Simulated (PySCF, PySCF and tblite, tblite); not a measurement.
# C9H6O: conformers and averaged spectra

Aim: find the conformers of C9H6O (`C#CC(=O)c1ccccc1`), weigh them, and average their properties.

Computed with tblite 0.8.0 (tight binding) and PySCF 2.14.0 (DFT, with response routines of our own); each step states its level. Atoms count from 0 throughout.

### Step 1. The starting structure

16 atoms, charge 0, multiplicity 1; geometry from: MMFF94s geometry.

Bonds of the start (Å): C0–C1 1.20, C0–H10 1.06, C1–C2 1.45, C2–C4 1.50, C2–O3 1.21, C4–C5 1.40, C4–C9 1.40, C5–C6 1.39, C5–H11 1.09, C6–C7 1.39, C6–H12 1.10, C7–C8 1.39, C7–H13 1.09, C8–C9 1.39, C8–H14 1.10, C9–H15 1.09.

### Step 2. GFN2-xTB relaxation, conformer 1

What the job is given:

```
{"job": {"xc": "GFN2-xTB", "basis": "xTB", "kind": "relax"}, "charge": 0, "multiplicity": 1}
C      3.615700     0.921900    -0.349300
C      2.725400     0.176600    -0.028200
C      1.701900    -0.755500     0.391000
O      2.010900    -1.812700     0.883900
C      0.267800    -0.373500     0.184900
C     -0.729700    -1.278600     0.573600
C     -2.074200    -0.965500     0.397100
C     -2.435500     0.251600    -0.169400
C     -1.456300     1.151000    -0.572100
C     -0.112500     0.847700    -0.395200
H      4.392400     1.579700    -0.637500
H     -0.454100    -2.233900     1.028000
H     -2.843700    -1.675500     0.722900
H     -3.489200     0.486600    -0.312800
H     -1.754300     2.110600    -1.019200
H      0.627900     1.578500    -0.709300
```

Run with:

```sh
$ OMP_NUM_THREADS=1 python ens_run.py task.json out
```

The driver reads the study from task.json and runs its stages one after another.

Log:

```text
step      E/eV     max force
  0    -715.29713    0.630
  1    -715.31336    0.677
  2    -715.32486    0.987
  3    -715.33404    0.689
  4    -715.34088    0.215
  5    -715.34383    0.142
  6    -715.34705    0.125
  7    -715.34880    0.137
  8    -715.35013    0.089
  9    -715.35096    0.082
 10    -715.35133    0.051
 11    -715.35148    0.030
 12    -715.35148    0.030
 13    -715.35154    0.025
 14    -715.35169    0.023
 15    -715.35174    0.028
 16    -715.35184    0.066
 17    -715.35195    0.075
 18    -715.35207    0.052
 19    -715.35225    0.040
 20    -715.35240    0.051
 21    -715.35262    0.051
 22    -715.35286    0.041
 23    -715.35318    0.043
 24    -715.35350    0.038
 25    -715.35370    0.034
 26    -715.35380    0.023
 27    -715.35387    0.025
 28    -715.35395    0.026
 29    -715.35403    0.027
 30    -715.35409    0.016
 31    -715.35412    0.011
 32    -715.35414    0.012
 33    -715.35417    0.021
 34    -715.35421    0.024
 35    -715.35424    0.016
 36    -715.35426    0.010
 37    -715.35427    0.009
 38    -715.35428    0.011
 39    -715.35429    0.008
 40    -715.35429    0.003
```

Relaxing gained 0.057 eV and moved the atoms by 0.05 Å on average (rms).

### Step 3. Shieldings, conformer 1: B3LYP/pcSseg-1 in chloroform

What the job is given:

```
{"job": {"xc": "B3LYP", "basis": "pcSseg-1", "solvent": "chloroform", "kind": "nmr", "pop": true}, "charge": 0, "multiplicity": 1}
C      3.538200     0.941271    -0.359534
C      2.656471     0.194457    -0.031318
C      1.679306    -0.776954     0.398803
O      2.015720    -1.830185     0.898275
C      0.265219    -0.388979     0.185500
C     -0.733285    -1.280668     0.577488
C     -2.063703    -0.958134     0.397669
C     -2.408835     0.257207    -0.173650
C     -1.421632     1.148568    -0.565306
C     -0.088023     0.831081    -0.388682
H      4.288245     1.614936    -0.656683
H     -0.440129    -2.221047     1.020672
H     -2.834232    -1.650903     0.701938
H     -3.449319     0.510973    -0.313866
H     -1.695186     2.094336    -1.009359
H      0.683586     1.522986    -0.693358
```

Log:

```text
coarse grid: 14584 points
cycle   1  E = -421.4421424322  dE =  1.845e+00  |g| = 8.720e-01  |ddm| = 4.282e+00
cycle   2  E = -420.9910010476  dE =  4.511e-01  |g| = 1.746e+00  |ddm| = 3.458e+00
cycle   3  E = -421.5800279196  dE = -5.890e-01  |g| = 2.428e-01  |ddm| = 2.721e+00
cycle   4  E = -421.5935139818  dE = -1.349e-02  |g| = 6.896e-02  |ddm| = 3.303e-01
cycle   5  E = -421.5945229149  dE = -1.009e-03  |g| = 2.106e-02  |ddm| = 8.583e-02
cycle   6  E = -421.5946195503  dE = -9.664e-05  |g| = 6.914e-03  |ddm| = 2.346e-02
cycle   7  E = -421.5946291532  dE = -9.603e-06  |g| = 3.143e-03  |ddm| = 6.833e-03
final grid: 144312 points
cycle   8  E = -421.6873852448  dE = -2.009e-05  |g| = 1.069e-02  |ddm| = 5.349e-02
cycle   9  E = -421.6873049456  dE =  8.030e-05  |g| = 2.152e-02  |ddm| = 3.055e-02
cycle  10  E = -421.6874113460  dE = -1.064e-04  |g| = 2.268e-03  |ddm| = 2.129e-02
cycle  11  E = -421.6874125998  dE = -1.254e-06  |g| = 3.591e-04  |ddm| = 2.201e-03
cycle  12  E = -421.6874126230  dE = -2.328e-08  |g| = 1.813e-04  |ddm| = 4.965e-04
cycle  13  E = -421.6874126293  dE = -6.310e-09  |g| = 6.551e-05  |ddm| = 1.817e-04
cycle  14  E = -421.6874126302  dE = -8.497e-10  |g| = 2.028e-05  |ddm| = 7.632e-05
converged SCF energy = -421.6874126302

GIAO shielding tensors (ppm)
atom      isotropic    diamagn.    paramagn.     s11        s22        s33       span
  0 C       90.783     256.989    -166.206     30.765     32.149    209.434    178.670
  1 C       98.448     256.055    -157.607     -2.527      7.074    290.797    293.324
  2 C       -1.147     243.237    -244.384    -91.338      4.969     82.929    174.268
  3 O     -272.613     399.415    -672.028   -802.526   -394.631    379.317   1181.843
  4 C       39.063     262.925    -223.862    -49.503      6.550    160.143    209.646
  5 C       47.357     249.288    -201.931    -61.387     20.429    183.030    244.417
  6 C       46.755     253.953    -207.198    -64.023     30.421    173.868    237.890
  7 C       39.134     253.487    -214.352    -75.960     21.193    172.171    248.131
  8 C       46.805     252.967    -206.162    -64.502     31.444    173.473    237.975
  9 C       41.512     250.396    -208.884    -60.076     14.878    169.735    229.811
 10 H       28.482      33.042      -4.560     23.994     25.151     36.300     12.306
 11 H       23.247      32.486      -9.239     18.937     23.272     27.532      8.595
 12 H       23.952      29.512      -5.560     20.436     24.388     27.031      6.595
 13 H       23.814      29.357      -5.543     20.729     23.731     26.982      6.253
 14 H       23.951      30.393      -6.442     20.547     24.080     27.227      6.680
 15 H       23.148      32.766      -9.618     19.081     22.011     28.352      9.271
```

It took 28 s on 1 thread of Arm Neoverse V2, shared host; peak memory 0.97 GiB.

Key values: HOMO -7.48 eV, LUMO -2.52 eV; dipole 4.32 D.

### Step 4. Couplings, conformer 1: B3LYP/6-31G*+pcJ-1

Changed since step 3:

```diff
@@ -1,2 +1,2 @@
-{"job": {"xc": "B3LYP", "basis": "pcSseg-1", "solvent": "chloroform", "kind": "nmr", "pop": true}, "charge": 0, "multiplicity": 1}
+{"job": {"xc": "B3LYP", "basis": {"default": "6-31G*", "H": "pcJ-1"}, "nuclei": ["H", "F", "P", "Si", "B"], "kind": "j"}, "charge": 0, "multiplicity": 1}
 C      3.538200     0.941271    -0.359534
```

Log:

```text
coarse grid: 14584 points
cycle   1  E = -421.6239237316  dE =  1.887e+00  |g| = 8.872e-01  |ddm| = 4.614e+00
cycle   2  E = -421.0124972641  dE =  6.114e-01  |g| = 1.915e+00  |ddm| = 3.181e+00
cycle   3  E = -421.7741287954  dE = -7.616e-01  |g| = 2.813e-01  |ddm| = 2.478e+00
cycle   4  E = -421.7933720269  dE = -1.924e-02  |g| = 9.134e-02  |ddm| = 4.009e-01
cycle   5  E = -421.7949177204  dE = -1.546e-03  |g| = 4.532e-02  |ddm| = 1.217e-01
cycle   6  E = -421.7953895516  dE = -4.718e-04  |g| = 1.852e-02  |ddm| = 5.309e-02
cycle   7  E = -421.7954752590  dE = -8.571e-05  |g| = 4.592e-03  |ddm| = 1.641e-02
cycle   8  E = -421.7954797747  dE = -4.516e-06  |g| = 1.940e-03  |ddm| = 5.585e-03
final grid: 144312 points
cycle   9  E = -421.7147552609  dE = -2.700e-05  |g| = 8.228e-03  |ddm| = 3.705e-02
cycle  10  E = -421.7147167837  dE =  3.848e-05  |g| = 1.517e-02  |ddm| = 2.273e-02
cycle  11  E = -421.7147711151  dE = -5.433e-05  |g| = 2.933e-03  |ddm| = 1.653e-02
cycle  12  E = -421.7147731093  dE = -1.994e-06  |g| = 5.475e-04  |ddm| = 3.000e-03
cycle  13  E = -421.7147731807  dE = -7.141e-08  |g| = 2.110e-04  |ddm| = 6.673e-04
cycle  14  E = -421.7147731908  dE = -1.005e-08  |g| = 8.013e-05  |ddm| = 2.308e-04
cycle  15  E = -421.7147731920  dE = -1.276e-09  |g| = 3.529e-05  |ddm| = 9.929e-05
cycle  16  E = -421.7147731923  dE = -3.071e-10  |g| = 6.895e-06  |ddm| = 4.009e-05
converged SCF energy = -421.7147731923

Indirect spin-spin couplings (Hz)
  i      j    bonds     total        FC       PSO       DSO        SD
 10 H   11 H    6     -0.378    -0.025     0.581    -0.934         -
 10 H   12 H    7     -0.252     0.019     0.489    -0.760         -
 10 H   13 H    8     -0.238     0.001     0.420    -0.659         -
 11 H   12 H    3      9.046     9.213     0.153    -0.321         -
 11 H   13 H    4      0.529     1.163     1.176    -1.810         -
 11 H   15 H    4      1.084     1.738     1.212    -1.867         -
 12 H   13 H    3      8.318     8.525     0.229    -0.435         -
 12 H   14 H    4      0.401     1.059     1.212    -1.870         -
 13 H   14 H    3      8.410     8.620     0.212    -0.421         -
 13 H   15 H    4      0.393     1.014     1.163    -1.784         -
 14 H   15 H    3      9.002     9.138     0.104    -0.240         -
```

Run time: 27 s. Hardware: 1 thread of Arm Neoverse V2, shared host; peak memory 0.94 GiB.

Key values: HOMO -7.18 eV, LUMO -2.09 eV; dipole 3.25 D.

### Step 5. Boltzmann average: properties at B3LYP/pcSseg-1 in chloroform

What the job is given:

```
{"job": {"study": "conf", "smiles": "C#CC(=O)c1ccccc1", "search": {"seed": 4419, "n_embed": 60, "ff_keep": 14, "window": 3.0, "nmax": 10, "temps": [250, 273.15, 298.15, 323.15, 373.15], "t_ref": 298.15, "order": 0.0005}, "level": {"nmr": {"xc": "B3LYP", "basis": "pcSseg-1", "solvent": "chloroform"}, "j": {"xc": "B3LYP", "basis": {"default": "6-31G*", "H": "pcJ-1"}, "nuclei": ["H", "F", "P", "Si", "B"]}}, "kind": "conf"}, "charge": 0, "multiplicity": 1}
C      3.538200     0.941271    -0.359534
C      2.656471     0.194457    -0.031318
C      1.679306    -0.776954     0.398803
O      2.015720    -1.830185     0.898275
C      0.265219    -0.388979     0.185500
C     -0.733285    -1.280668     0.577488
C     -2.063703    -0.958134     0.397669
C     -2.408835     0.257207    -0.173650
C     -1.421632     1.148568    -0.565306
C     -0.088023     0.831081    -0.388682
H      4.288245     1.614936    -0.656683
H     -0.440129    -2.221047     1.020672
H     -2.834232    -1.650903     0.701938
H     -3.449319     0.510973    -0.313866
H     -1.695186     2.094336    -1.009359
H      0.683586     1.522986    -0.693358
```

Log:

```text
conformer  sym    E(xTB)   E(DFT)   G(298.15 K)  weight  dipole/D
    1     Cs      0.000    0.000    0.000   1.0000    4.317

mean shielding (ppm) by class
class atoms           250 K   273.15 K   298.15 K   323.15 K   373.15 K
  0 C  0             90.783     90.783     90.783     90.783     90.783
  1 C  1             98.448     98.448     98.448     98.448     98.448
  2 C  2             -1.147     -1.147     -1.147     -1.147     -1.147
  3 O  3           -272.613   -272.613   -272.613   -272.613   -272.613
  4 C  4             39.063     39.063     39.063     39.063     39.063
  5 C  5,9           44.435     44.435     44.435     44.435     44.435
  6 C  6,8            46.78      46.78      46.78      46.78      46.78
  7 C  7             39.134     39.134     39.134     39.134     39.134
  8 H  10            28.482     28.482     28.482     28.482     28.482
  9 H  11,15         23.197     23.197     23.197     23.197     23.197
 10 H  12,14         23.952     23.952     23.952     23.952     23.952
 11 H  13            23.814     23.814     23.814     23.814     23.814
```

The search (ETKDG and KDG, MMFF94s, GFN2-xTB) embedded 60 structures, kept 1 distinct ones after the force field and 1 after xTB; 1 was carried on (window 3.0 kcal/mol at the search's own energies). Energies: B3LYP/pcSseg-1 in chloroform with D3(BJ).

The conformers at 298 K:

```
no.  group  mirror pair  ΔE xTB  ΔE DFT    ΔG  weight (%)  μ (D)  O3–C2–C4–C5 (°)     A, B, C (GHz)
  1     Cs           no    0.00    0.00  0.00       100.0   4.32                0  2.95, 0.99, 0.74
```

Energies in kcal/mol. ΔG holds xTB vibrations and rotation, symmetry numbers and mirror pairs.

Shifts against references run at the same level (13C TMS 182.6, 1H TMS 31.81 ppm of shielding), by class of atoms, at 298 K:

```
   atoms                           environment     average
      C2           carbonyl carbon of an ynone       183.7
      C4           substituted aromatic carbon       143.5
      C7                           aromatic CH       143.4
  C5, C9                           aromatic CH       138.1
  C6, C8                           aromatic CH       135.8
      C0                terminal alkyne carbon        91.8
      C1                         alkyne carbon        84.1
H11, H15            hydrogen on an aromatic CH        8.62
     H13            hydrogen on an aromatic CH        8.00
H12, H14            hydrogen on an aromatic CH        7.86
     H10  hydrogen on a terminal alkyne carbon        3.33
      O3                         ketone oxygen  -272.6 (σ)
```

Couplings (Hz, B3LYP/6-31G*+pcJ-1; one pair named for each class), from conformers that hold 100 % of the weight:

```
   pair  bonds  average
H11–H12      3      9.0
H12–H13      3      8.4
H11–H15      4      1.1
```

Effective distances for nuclear Overhauser effects, ⟨r⁻⁶⟩^(−1/6) over all pairs of two classes (Å): H12···H13 2.46; H11···H12 2.77.

### Step 6. What came out

| quantity | value |
| --- | --- |
| conformers | 1; the first in weight is no. 1 (Cs), 100 % at 298 K |
| root-mean-square dipole | 4.32 D |
| averaged 13C shifts (B3LYP/pcSseg-1 in chloroform) | 183.7, 143.5, 143.4, 138.1, 135.8, 91.8, 84.1 ppm |
| averaged 1H shifts (B3LYP/pcSseg-1 in chloroform) | 8.62, 8.00, 7.86, 3.33 ppm |

The search found one conformer in the window, so the averages are its own values.
